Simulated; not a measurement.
# One shape, several levels: doublet GeH3

We compute a comparison of 3 runs (U-r2SCAN/STO-3G, UCAM-B3LYP/STO-3G, UPBE/STO-3G) of doublet GeH3. 

The calculation is run with an electronic-structure code.

5 further runs of the same task are left out: 4 that didn't finish, 1 set aside as unsound or not needed.

## Step 1: Starting point

GeH3 has 4 atoms, charge 0, and is taken as a doublet. As SMILES of the parent species, `[H][Ge-]([H])[H]`. The shape comes from GFN2-xTB, which is rough for such elements, and wasn't checked as a minimum. That shape belongs to the parent species and isn't relaxed for this state.

Bond lengths: Ge1–H2 1.752 Å, Ge1–H3 1.754 Å, Ge1–H4 1.756 Å. Angles: H2–Ge1–H3 89.1°, H2–Ge1–H4 89.3°, H3–Ge1–H4 89.6°.

## Step 2: A single-point energy at U-r2SCAN/STO-3G (run 1)

File molecule.yaml:

```yaml
crystal:
  periodic: [false, false, false]
  atoms:
    - {symbol: Ge, position_ang: [-0.007520, 0.005800, 0.768010]}
    - {symbol: H, position_ang: [1.421950, -0.031460, -0.244430]}
    - {symbol: H, position_ang: [-0.677460, 1.249470, -0.271720]}
    - {symbol: H, position_ang: [-0.736970, -1.223820, -0.251850]}
basis:
  gaussian:
    orbitals: STO-3G
magnetization:
  spin_polarized: true
  initial_magnetization: 1
accuracy: high
hamiltonian:
  xc: r2scan
```

Started as:

```sh
$ dft run molecule.yaml --threads 1 --pin off --max-ram 2610MiB --events-out events.jsonl --progress --plain --runs-dir runs
```

Log:

```text
Warning: RAYON_NUM_THREADS=1 ignored (pool sized by the plan → 1); use --threads N
Functional definition: r2SCAN
  name "r2SCAN"
  parameter k0 = 0.174
  parameter k1 = 0.065
  parameter a1 = 4.9479
  exchange = r2scan_x(k0 = k0, k1 = k1, a1 = a1)
  correlation = r2scan_c
256 factors; integrals over basis functions are off by at most 1.4e-8 eV
mean field evaluation 1: about -55866.9429 eV, gradient 9.5e1 eV
mean field evaluation 2: about -55890.0023 eV, gradient 4.2e1 eV
mean field evaluation 4: about -55903.9920 eV, gradient 2.2e1 eV
mean field evaluation 8: about -55905.4504 eV, gradient 1.9e1 eV
mean field evaluation 16: about -55912.5251 eV, gradient 1.2e-2 eV
mean field evaluation 32: about -55912.5257 eV, gradient 9.9e-3 eV
mean field evaluation 64: about -55912.5257 eV, gradient 1.7e-2 eV
mean field evaluation 96: about -55912.5259 eV, gradient 5.5e-2 eV
mean field evaluation 128: about -55912.4964 eV, gradient 2.6e-1 eV
mean field -55912.52615318 eV, -2054.7474372579 hartree, gradient 3.9e-8 eV, S^2 0.751166; 14 other end points of the search recorded, 0 dependent functions left out
reference -55912.52615400 eV, -2054.7474372882 hartree; 18, 17 occupied and 3, 4 virtual orbitals, 256 factors
Total energy: -55912.52615400 eV, -2054.7474372882 hartree
```

It took 46 s on 1 thread of Arm Neoverse V1, shared host; peak memory 0.19 GiB.

## Step 3: The energy at UCAM-B3LYP/STO-3G (run 2)

molecule.yaml: that of step 2 with these lines changed.

```diff
@@ -8,9 +8,5 @@
 basis:
-  gaussian:
-    orbitals: STO-3G
-magnetization:
-  spin_polarized: true
-  initial_magnetization: 1
+  gaussian: {orbitals: STO-3G}
+magnetization: {spin_polarized: true, initial_magnetization: 1}
+hamiltonian: {xc: {name: CAM-B3LYP}}
 accuracy: high
-hamiltonian:
-  xc: r2scan
```

Started as:

```sh
$ dft run molecule.yaml --threads 1 --pin off --max-ram 2610MiB --events-out events.jsonl --progress --plain --runs-dir runs
```

Log, cut to the lines that bear on the results:

```text
Warning: RAYON_NUM_THREADS=1 ignored (pool sized by the plan → 1); use --threads N
Functional definition: CAM-B3LYP
  name "CAM-B3LYP"
[...]
256 factors; integrals over basis functions are off by at most 1.4e-8 eV
97 factors; integrals over basis functions are off by at most 1.0e-9 eV
[...]
mean field -55911.62068258 eV, -2054.7141618270 hartree, gradient 3.1e-8 eV, S^2 0.750740; 6 other end points of the search recorded, 0 dependent functions left out
reference -55911.62069456 eV, -2054.7141622676 hartree; 18, 17 occupied and 3, 4 virtual orbitals, 256 factors
Total energy: -55911.62069456 eV, -2054.7141622676 hartree
```

It took 8.1 s on 1 thread of Arm Neoverse V1, shared host; peak memory 0.12 GiB.

## Step 4: A single-point energy at UPBE/STO-3G (run 3)

File in.yaml:

```yaml
crystal:
  periodic: [false, false, false]
  atoms:
    - {symbol: Ge, position_ang: [-0.007520, 0.005800, 0.768010]}
    - {symbol: H, position_ang: [1.421950, -0.031460, -0.244430]}
    - {symbol: H, position_ang: [-0.677460, 1.249470, -0.271720]}
    - {symbol: H, position_ang: [-0.736970, -1.223820, -0.251850]}
basis:
  gaussian:
    orbitals: STO-3G
magnetization:
  spin_polarized: true
  initial_magnetization: 1
accuracy: high
hamiltonian:
  xc: pbe
```

Started as:

```sh
$ dft run in.yaml --threads 1 --pin off --max-ram 2610MiB --events-out events.jsonl --progress --plain --runs-dir runs
```

Log, cut to the lines that bear on the results:

```text
Warning: RAYON_NUM_THREADS=1 ignored (pool sized by the plan → 1); use --threads N
Functional definition: PBE
  name "PBE"
[...]
256 factors; integrals over basis functions are off by at most 1.4e-8 eV
[...]
mean field -55900.18588707 eV, -2054.2939408431 hartree, gradient 5.6e-8 eV, S^2 0.750456; 14 other end points of the search recorded, 0 dependent functions left out
reference -55900.18588878 eV, -2054.2939409060 hartree; 18, 17 occupied and 3, 4 virtual orbitals, 256 factors
Total energy: -55900.18588878 eV, -2054.2939409060 hartree
```

Wall time 15 s (1 thread of Arm Neoverse V1, shared host); peak memory 0.11 GiB.

## Step 5: All runs side by side

```tsv
run	level	energy (Eh)	⟨S²⟩	wall time
1	U-r2SCAN/STO-3G	-2054.747437	0.751	46 s
2	UCAM-B3LYP/STO-3G	-2054.714162	0.751	8.1 s
3	UPBE/STO-3G	-2054.293941	0.750	15 s
```

## Step 6: Results

| quantity | value |
| --- | --- |
| run 3: total energy | -2054.29394 Eh |
| run 3: ⟨S²⟩ | 0.750 |

What this shows: Totals of different functionals can't be ranked against each other. In runs 1, 2, 3 the basis is minimal, so the values are rough. All runs together took 68 s, the longest 46 s.
